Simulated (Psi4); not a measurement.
**PBE/aug-cc-pVQZ (density fitting, sweep point 3) run of [CuCl2]− (SMILES [Cl][Cu-][Cl])**

Aim: the vertical ionisation energy of [CuCl2]− at PBE/aug-cc-pVQZ (density fitting, sweep point 3), from 2 runs. Input form: a Python script.

The results are computed with Psi4 1.11.

2 further runs of the same task are left out: 2 that didn't finish.

## Step 1: The structure to begin with

[CuCl2]−: 3 atoms, total charge -1, spin state singlet. As SMILES, `[Cl][Cu-][Cl]`. Geometry: a GFN2-xTB relaxation, a rough one for these elements and not checked as a minimum.

Bond lengths: Cu1–Cl2 2.083 Å, Cu1–Cl3 2.085 Å. Angles: Cl2–Cu1–Cl3 179.8°.

## Step 2: The energy at PBE/aug-cc-pVQZ (density fitting, sweep point 3)

Contents of job.py:

```python
import psi4

psi4.set_memory('1600 MB')
psi4.set_num_threads(1)
psi4.core.set_output_file('cl2cu.out', False)

geom = psi4.geometry("""
-1 1
Cu     0.00478101     0.00274010     0.00103935
Cl    -0.03174740    -0.03856931     3.93730107
Cl     0.02696639     0.03582921    -3.93835932
units au
symmetry c1
""")

psi4.set_options({
    'basis': 'aug-cc-pVQZ',
    'puream': True,
    'scf_type': 'df',
    'dft_radial_points': 99,
    'dft_spherical_points': 590,
})

result = psi4.energy('PBE', molecule=geom)
print('E =', round(result, 9))
for k, v in sorted(psi4.core.scalar_variables().items()):
    print(f'{k:45s} {v:18.10f}')
```

The run is started by

```
python job.py
```

cl2cu.out, shortened:

```text
[...]
  Running in c1 symmetry.
[...]
  Nuclear repulsion =  287.065732315408184
[...]
  Multiplicity = 1
[...]
  Nalpha       = 32
  Nbeta        = 32
[...]
    Number of basis functions: 308
[...]
   @DF-RKS iter   1: -2556.08740557823057    2.41649e+00   1.73442e-02 DIIS/ADIIS
[...]
   @DF-RKS iter  12: -2560.62112754840609   -2.97596e-08   4.60190e-07 DIIS
[...]
    Orbital Energies [Eh]
    ---------------------
    Doubly Occupied:
       1A   -321.309806     2A   -100.485290     3A   -100.485206
       4A    -38.082811     5A    -33.374044     6A    -33.370928
       7A    -33.370928     8A     -8.967964     9A     -8.967873
      10A     -6.788762    11A     -6.788673    12A     -6.785670
      13A     -6.785670    14A     -6.785579    15A     -6.785579
      16A     -3.933195    17A     -2.473815    18A     -2.464814
      19A     -2.464814    20A     -0.528394    21A     -0.521034
      22A     -0.165688    23A     -0.113136    24A     -0.108565
      25A     -0.108563    26A     -0.091911    27A     -0.091911
      28A     -0.036571    29A     -0.036571    30A     -0.030001
      31A     -0.018464    32A     -0.018464
[...]
  @DF-RKS Final Energy: -2560.62112754840609
   => Energetics <=
    Nuclear Repulsion Energy =            287.0657323154081837
    One-Electron Energy =               -4144.0041629167317296
    Two-Electron Energy =                1419.5686269054990589
    DFT Exchange-Correlation Energy =    -123.2513238525814501
    Empirical Dispersion Energy =           0.0000000000000000
    VV10 Nonlocal Energy =                  0.0000000000000000
    Total Energy =                      -2560.6211275484060934
[...]
 Multipole Moments:
 ------------------------------------------------------------------------------------
     Multipole            Electronic (a.u.)      Nuclear  (a.u.)        Total (a.u.)
 ------------------------------------------------------------------------------------
 L = 1.  Multiply by 2.5417464519 to convert [e a0] to [Debye]
 Dipole X            :         -0.0102306            0.0069311           -0.0032995
 Dipole Y            :          0.0030723           -0.0013152            0.0017571
 Dipole Z            :         -0.0000000            0.0000000           -0.0000000
 Magnitude           :                                                    0.0037381
[...]
```

On the terminal:

```text
E = -2560.621127548
CURRENT ENERGY                                  -2560.6211275484
CURRENT REFERENCE ENERGY                        -2560.6211275484
DD SOLVATION ENERGY                                 0.0000000000
DFT FUNCTIONAL TOTAL ENERGY                     -2560.6211275484
DFT TOTAL ENERGY                                -2560.6211275484
DFT VV10 ENERGY                                     0.0000000000
DFT XC ENERGY                                    -123.2513238526
GRID ELECTRONS ALPHA                               32.0000000189
GRID ELECTRONS BETA                                32.0000000189
GRID ELECTRONS TOTAL                               64.0000000378
NUCLEAR REPULSION ENERGY                          287.0657323154
ONE-ELECTRON ENERGY                             -4144.0041629167
PCM POLARIZATION ENERGY                             0.0000000000
PE ENERGY                                           0.0000000000
SCF ITERATION ENERGY                            -2560.6211275484
SCF ITERATIONS                                     12.0000000000
SCF TOTAL ENERGY                                -2560.6211275484
TWO-ELECTRON ENERGY                              1419.5686269055
XC GRID RADIAL POINTS                              99.0000000000
XC GRID SPHERICAL POINTS                          590.0000000000
XC GRID TOTAL POINTS                           171573.0000000000
```

It took 3.5 min on 1 thread of AMD EPYC, shared host; peak memory 2.1 GiB.

## Step 3: Doublet neutral CuCl2, same level

Contents of job.py:

```python
import psi4

psi4.set_memory('1600 MB')
psi4.set_num_threads(1)
psi4.core.set_output_file('output.dat', False)

m = psi4.geometry("""
0 2
Cu     0.00478101     0.00274010     0.00103935
Cl    -0.03174740    -0.03856931     3.93730107
Cl     0.02696639     0.03582921    -3.93835932
units bohr
symmetry c1
""")

psi4.set_options({
    'basis': 'aug-cc-pVQZ',
    'reference': 'uks',
    'puream': True,
    'scf_type': 'df',
    'dft_radial_points': 99,
    'dft_spherical_points': 590,
    'maxiter': 150,
})

E, wfn = psi4.energy('PBE', return_wfn=True)
print(f'PBE energy: {E:.10f} Eh')
```

The run is started by

```
python job.py
```

output.dat, shortened:

```text
[...]
  Running in c1 symmetry.
[...]
  Nuclear repulsion =  287.065732315408184
[...]
  Multiplicity = 2
[...]
  Nalpha       = 32
  Nbeta        = 31
[...]
    Number of basis functions: 308
[...]
   @DF-UKS iter   1: -2555.93601717335969    2.56788e+00   1.73402e-02 DIIS/ADIIS
[...]
   @DF-UKS iter  16: -2560.47898556550945   -2.22281e-08   8.21558e-07 DIIS
[...]
   @S^2 Observed:                7.518779255E-01
[...]
    Orbital Energies [Eh]
    ---------------------
    Alpha Occupied:
       1A   -321.597712     2A   -100.720865     3A   -100.720796
       4A    -38.380099     5A    -33.673401     6A    -33.673339
       7A    -33.655492     8A     -9.202633     9A     -9.202552
      10A     -7.025118    11A     -7.025039    12A     -7.022250
      13A     -7.022171    14A     -7.018044    15A     -7.017963
      16A     -4.231433    17A     -2.777320    18A     -2.774809
      19A     -2.741885    20A     -0.761139    21A     -0.753041
      22A     -0.406432    23A     -0.377883    24A     -0.351733
      25A     -0.337611    26A     -0.324665    27A     -0.319024
      28A     -0.318202    29A     -0.308633    30A     -0.293301
      31A     -0.291138    32A     -0.270140
[...]
  @DF-UKS Final Energy: -2560.47898556550945
   => Energetics <=
    Nuclear Repulsion Energy =            287.0657323154081837
    One-Electron Energy =               -4127.9797361661248942
    Two-Electron Energy =                1403.3774600010290214
    DFT Exchange-Correlation Energy =    -122.9424417158220564
    Empirical Dispersion Energy =           0.0000000000000000
    VV10 Nonlocal Energy =                  0.0000000000000000
    Total Energy =                      -2560.4789855655094470
[...]
 Multipole Moments:
 ------------------------------------------------------------------------------------
     Multipole            Electronic (a.u.)      Nuclear  (a.u.)        Total (a.u.)
 ------------------------------------------------------------------------------------
 L = 1.  Multiply by 2.5417464519 to convert [e a0] to [Debye]
 Dipole X            :         -0.0103064            0.0069311           -0.0033753
 Dipole Y            :          0.0025885           -0.0013152            0.0012733
 Dipole Z            :         -0.0000135            0.0000000           -0.0000135
 Magnitude           :                                                    0.0036075
[...]
```

Standard output:

```text
PBE energy: -2560.4789855655 Eh
```

Run time: 5.3 min. Hardware: 1 thread of AMD EPYC, shared host; peak memory 2.1 GiB.

## Step 4: Outcome

At PBE/aug-cc-pVQZ (density fitting, sweep point 3):

| quantity | value |
| --- | --- |
| singlet [CuCl2]−: total energy | -2560.62113 Eh |
| singlet [CuCl2]−: HOMO energy | -0.50 eV |
| singlet [CuCl2]−: LUMO energy | 2.58 eV |
| singlet [CuCl2]−: HOMO–LUMO gap (to an unbound level, set by the basis) | 3.08 eV |
| doublet neutral CuCl2: total energy | -2560.47899 Eh |
| doublet neutral CuCl2: dipole moment | 0.01 D |
| doublet neutral CuCl2: HOMO energy (highest over α and β) | -7.15 eV |
| doublet neutral CuCl2: LUMO energy (lowest over α and β) | -7.13 eV |
| doublet neutral CuCl2: ⟨S²⟩ | 0.752 |
| vertical detachment energy (to the doublet neutral) | 3.868 eV |

What this shows: The vertical ionisation energy comes to 3.87 eV (373 kJ/mol). −ε(HOMO) before ionisation, 0.50 eV, is 3.37 eV below this ionisation energy.
